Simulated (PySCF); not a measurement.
# One shape, several levels: BeH2 (SMILES [H][Be][H])

Wanted: a comparison of 3 runs (MP2/def2-SVP, CCSDT/def2-SVP, FCI/def2-SVP) of BeH2. 

Program for the calculation: PySCF 2.14.0.

7 further runs of the same task are left out: 7 set aside as unsound or not needed.

### 1 Starting point

The species is BeH2 (3 atoms), meant as a singlet with charge 0. As SMILES, `[H][Be][H]`. The Be1–H3 distance was set to 1.535 Å, away from the relaxed value.

Bond lengths: Be1–H2 1.279 Å.

### 2 A single-point energy at MP2/def2-SVP (run 1)

Input file calc.py:

```python
from pyscf import gto, scf, mp

mol = gto.M(
    atom='''
Be  -0.004813  -0.005225   0.255751
H   -0.022153  -0.027515   1.534901
H    0.019030   0.023250  -1.279100
''',
    basis='def2-svp',
    charge=0,
    max_memory=1860,
    verbose=3,
    spin=0,
)

mf = scf.RHF(mol)
mf.conv_tol = 1e-10
mf.kernel()
if not mf.converged:
    mf = mf.newton().run(mf.mo_coeff, mf.mo_occ)

pt = mp.MP2(mf).run()
energy = pt.e_tot
print(f'total energy: {energy:.8f} hartree')
```

Launch:

```bash
$ OMP_NUM_THREADS=1 python calc.py
```

The program printed:

```text
converged SCF energy = -15.7433045679647
E(RMP2) = -15.7873759706551  E_corr = -0.0440714026903603
E(SCS-RMP2) = -15.7955241941525  E_corr = -0.0522196261877479
total energy: -15.78737597 hartree
```

Wall time 0.81 s (1 thread of Arm Neoverse V1, shared host); peak memory 0.11 GiB.

### 3 The energy at CCSDT/def2-SVP (run 2)

Input file calc.py:

```python
from pyscf import gto, cc

mol = gto.M(
    atom=[
    ('Be', (-0.004813, -0.005225, 0.255751)),
    ('H', (-0.022153, -0.027515, 1.534901)),
    ('H', (0.019030, 0.023250, -1.279100)),
],
    max_memory=1860,
    spin=0,
    verbose=3,
    basis='def2-svp',
)

myscf = mol.RHF()
myscf.conv_tol = 1e-10
myscf.kernel()
if not myscf.converged:
    myscf = myscf.newton().run(myscf.mo_coeff, myscf.mo_occ)

mycc = cc.CCSDT(myscf)
mycc.kernel()
etot = mycc.e_tot
print('E = %.10f Eh' % etot)
```

Launch:

```bash
$ OMP_NUM_THREADS=1 python calc.py
```

The program printed:

```text
converged SCF energy = -15.7433045679647
_make_eris_incore_RCCSDT

WARN: A large `blksize` is being used, which may cause large memory consumption
      for storing contraction intermediates. If memory is sufficient, consider using
      `pyscf.cc.rccsdt_highm.RCCSDT` instead.

WARN: A large `blksize_oovv` is being used, which may cause large memory consumption
      for storing contraction intermediates. If memory is sufficient, consider using
      `pyscf.cc.rccsdt_highm.RCCSDT` instead.

WARN: A large `blksize_oooo` is being used, which may cause large memory consumption
      for storing contraction intermediates. If memory is sufficient, consider using
      `pyscf.cc.rccsdt_highm.RCCSDT` instead.

RCCSDT converged
E(RCCSDT) = -15.80250551164277   E_corr = -0.05920094367805979
E_corr(same-spin) = -0.000936316191106648
E_corr(oppo-spin) = -0.0582646274869531
E = -15.8025055116 Eh
```

Wall time 1.7 s (1 thread of Arm Neoverse V1, shared host); peak memory 0.13 GiB.

### 4 A single-point energy at FCI/def2-SVP (run 3)

Input file calc.py:

```python
from pyscf import gto, mcscf

mol = gto.M(
    atom='''
Be    -0.009095    -0.009874     0.483299
H     -0.041863    -0.051996     2.900543
H      0.035961     0.043936    -2.417149
''',
    spin=0,
    max_memory=1860,
    basis='def2-svp',
    verbose=4,
    unit='bohr',
)

myscf = mol.RHF()
myscf.conv_tol = 1e-10
myscf.kernel()
if not myscf.converged:
    myscf = myscf.newton().run(myscf.mo_coeff, myscf.mo_occ)

cas = mcscf.CASCI(myscf, myscf.mo_coeff.shape[-1] - 0, (mol.nelec[0] - 0, mol.nelec[1] - 0))  # full CI above the frozen core
cas.fix_spin_(ss=0.0)
cas.kernel()
etot = cas.e_tot
print('Final energy', etot)
```

Launch:

```bash
$ OMP_NUM_THREADS=1 python calc.py
```

The program printed:

```text
PySCF version 2.14.0

[INPUT] num. atoms = 3
[INPUT] num. electrons = 6
[INPUT] charge = 0
[INPUT] spin (= nelec alpha-beta = 2S) = 0
[INPUT] symmetry False subgroup None
[INPUT] Mole.unit = bohr
[INPUT] Symbol           X                Y                Z      unit          X                Y                Z       unit  Magmom
[INPUT]  1 Be    -0.004812866733  -0.005225095781   0.255750816860 AA   -0.009095000000  -0.009874000000   0.483299000000 Bohr   0.0
[INPUT]  2 H     -0.022152945581  -0.027515098259   1.534901254894 AA   -0.041863000000  -0.051996000000   2.900543000000 Bohr   0.0
[INPUT]  3 H      0.019029741682   0.023249929939  -1.279100166198 AA    0.035961000000   0.043936000000  -2.417149000000 Bohr   0.0

nuclear repulsion = 3.22106849384937
number of shells = 11
number of NR pGTOs = 33
number of NR cGTOs = 19
basis = def2-svp
ecp = {}

******** <class 'pyscf.scf.hf.RHF'> ********
method = RHF
initial guess = minao
damping factor = 0
level_shift factor = 0
DIIS = <class 'pyscf.scf.diis.CDIIS'>
diis_start_cycle = 1
diis_space = 8
diis_damp = 0
SCF conv_tol = 1e-10
SCF conv_tol_grad = None
SCF max_cycles = 50
direct_scf = True
direct_scf_tol = 1e-13
Set gradient conv threshold to 1e-05
Initial guess from minao.
init E= -15.5093567902761
  HOMO = -0.313788009409174  LUMO = 0.0487798168626774  gap/eV = 9.86597
cycle= 1 E= -15.7260788622186  delta_E= -0.217  |g|= 0.153  |ddm|=  1.3
  HOMO = -0.427883938305554  LUMO = 0.0594365366060952  gap/eV = 13.26067
cycle= 2 E= -15.74188173656  delta_E= -0.0158  |g|= 0.042  |ddm|= 0.291
  HOMO = -0.429032414352694  LUMO = 0.0666442067080179  gap/eV = 13.48805
cycle= 3 E= -15.7432977917101  delta_E= -0.00142  |g|= 0.00276  |ddm|= 0.126
  HOMO = -0.428673772405715  LUMO = 0.065692626005219  gap/eV = 13.45239
cycle= 4 E= -15.7433045562024  delta_E= -6.76e-06  |g|= 0.000201  |ddm|= 0.0107
  HOMO = -0.42893749273087  LUMO = 0.0656204152442653  gap/eV = 13.45761
cycle= 5 E= -15.7433045854547  delta_E= -2.93e-08  |g|= 2.01e-05  |ddm|= 0.000712
  HOMO = -0.428931621778835  LUMO = 0.0656185362610825  gap/eV = 13.45740
cycle= 6 E= -15.7433045858262  delta_E= -3.71e-10  |g|= 3.38e-06  |ddm|= 8.27e-05
  HOMO = -0.428932643522602  LUMO = 0.065618530837988  gap/eV = 13.45742
cycle= 7 E= -15.7433045858382  delta_E= -1.2e-11  |g|= 4.22e-07  |ddm|= 1.53e-05
  HOMO = -0.428932578143204  LUMO = 0.0656185485144317  gap/eV = 13.45742
Extra cycle  E= -15.7433045858384  delta_E= -1.49e-13  |g|= 1.45e-07  |ddm|= 1.12e-06
converged SCF energy = -15.7433045858384

******** <class 'pyscf.mcscf.casci.CASCI'> ********
CAS (3e+3e, 19o), ncore = 0, nvir = 0
natorb = False
canonicalization = True
sorting_mo_energy = False
******** <class 'pyscf.fci.addons.SpinPenaltyFCISolver'> ********
max. cycles = 200
conv_tol = 1e-08
davidson only = True
linear dependence = 1e-12
level shift = 0.001
max iter space = 12
nroots = 1
pspace_size = 400
spin = None
Density matrix diagonal elements [1.99984993e+00 1.96407318e+00 1.95891502e+00 5.07122130e-03
 5.07108140e-03 8.39499389e-03 3.86928460e-03 1.47527982e-02
 1.91178319e-03 1.91180664e-03 9.08112785e-03 9.69822293e-03
 7.84837335e-03 2.12632773e-03 2.12632778e-03 1.50517142e-03
 1.50516284e-03 1.51377695e-03 7.74409588e-04]
CASCI converged
CASCI E = -15.8025210537135  E(CI) = -19.0235895475628  S^2 = 0.0000000
Final energy -15.80252105371347
```

It took 77 s on 1 thread of Arm Neoverse V1, shared host; peak memory 0.29 GiB.

### 5 Overview of the runs

| run | level | energy (Eh) | dipole moment (D) of the reference | HOMO energy (eV) | LUMO energy (eV) | wall time |
| --- | --- | --- | --- | --- | --- | --- |
| 1 | MP2/def2-SVP | -15.787376 | 0.47 | -11.67 | 1.79 | 0.81 s |
| 2 | CCSDT/def2-SVP | -15.802506 | 0.47 | -11.67 | 1.79 | 1.7 s |
| 3 | FCI/def2-SVP | -15.802521 | 0.47 | -11.67 | 1.79 | 77 s |

### 6 Results

```
                                    quantity         value
                         run 3: total energy  -15.80252 Eh
 run 3: dipole moment (Hartree–Fock density)        0.47 D
  run 3: HOMO energy (Hartree–Fock orbitals)     -11.67 eV
  run 3: LUMO energy (Hartree–Fock orbitals)       1.79 eV
run 3: HOMO–LUMO gap (Hartree–Fock orbitals)      13.46 eV
                   run 3: correlation energy     -59.2 mEh
```

**Reading.** Against full CI in this basis: MP2 +15.1 mEh; CCSDT +0.0 mEh. All runs together took 79 s, the longest 77 s.
